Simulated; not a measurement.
# BaNiS2: the cost of one run

Computed with an electronic-structure code (DFT PBE, scalar-relativistic, plane waves, PAW, unless a step's input says otherwise).

## (1) Starting point

It takes space group P4/nmm (No. 129, tetragonal). Conventional cell: a = 4.411 Å, b = 4.411 Å, c = 8.967 Å, α = 90.00°, β = 90.00°, γ = 90.00°. Ba (site symmetry 4mm) is surrounded by 9 S at 3.14 to 3.49 Å and 1 Ni at 3.48 Å. Around Ni (site symmetry 4mm) lie 5 S at 2.31 to 2.34 Å. Around S (site symmetry -4m2) lie 4 Ni at 2.34 Å. S (site symmetry 4mm) has 1 Ni at 2.31 Å and 5 Ba at 3.14 to 3.18 Å as nearest neighbours.

As a file:

```xyz
8
Lattice="4.4113 0.0000 0.0000 0.0000 4.4113 0.0000 0.0000 0.0000 8.9668" Properties=species:S:1:pos:R:3 pbc="T T T"
Ba    2.2056    0.0000    7.1945
Ba    0.0000    2.2056    1.7723
Ni    2.2056    0.0000    3.7157
Ni    0.0000    2.2056    5.2511
S     0.0000    0.0000    4.4834
S     2.2056    2.2056    4.4834
S     2.2056    0.0000    1.4079
S     0.0000    2.2056    7.5589
```

This cell comes from an earlier session at PBE: 21.811 Å³/atom at 0.00 GPa, on a 6×6×4 mesh.

## (2) Antiferromagnetic, in the cell as typed

input.yaml

```yaml
crystal:
  lattice:
    - [4.4112617417, 0.0, 0.0]
    - [0.0, 4.4112617417, 0.0]
    - [0.0, 0.0, 8.9667539186]
  atoms:
    - { symbol: Ba, position: [0.5, 0.0, 0.8023508718] }
    - { symbol: Ba, position: [0.0, 0.5, 0.1976491282] }
    - { symbol: Ni, position: [0.5, 0.0, 0.4143821915], spin: 2.0 }
    - { symbol: Ni, position: [0.0, 0.5, 0.5856178085], spin: -2.0 }
    - { symbol: S, position: [0.0, 0.0, 0.5] }
    - { symbol: S, position: [0.5, 0.5, 0.5] }
    - { symbol: S, position: [0.5, 0.0, 0.1570135961] }
    - { symbol: S, position: [0.0, 0.5, 0.8429864039] }
basis:
  ecutwfc: 420
  ecutrho_ratio: 4
kpoints:
  mp_grid: { grid: [6, 6, 4] }
hamiltonian:
  xc: pbe
scf:
  occupations: { method: gaussian, width: 0.05 }
  lower_state_search: "off"
output:
  forces: true
  stress: true
  eigenvalues: true
  populations: true
magnetization:
  spin_polarized: true
```

Started as:

```bash
$ dft run input.yaml --threads 4 --pin off --max-ram 10240MiB --backend cpu --events-out ev --progress --plain --runs-dir out
```

**Question.** How long does this run take on 4 threads of Arm Neoverse V1, shared host, and how much memory does it need?

About 35 s, with a peak of 0.75 GiB.
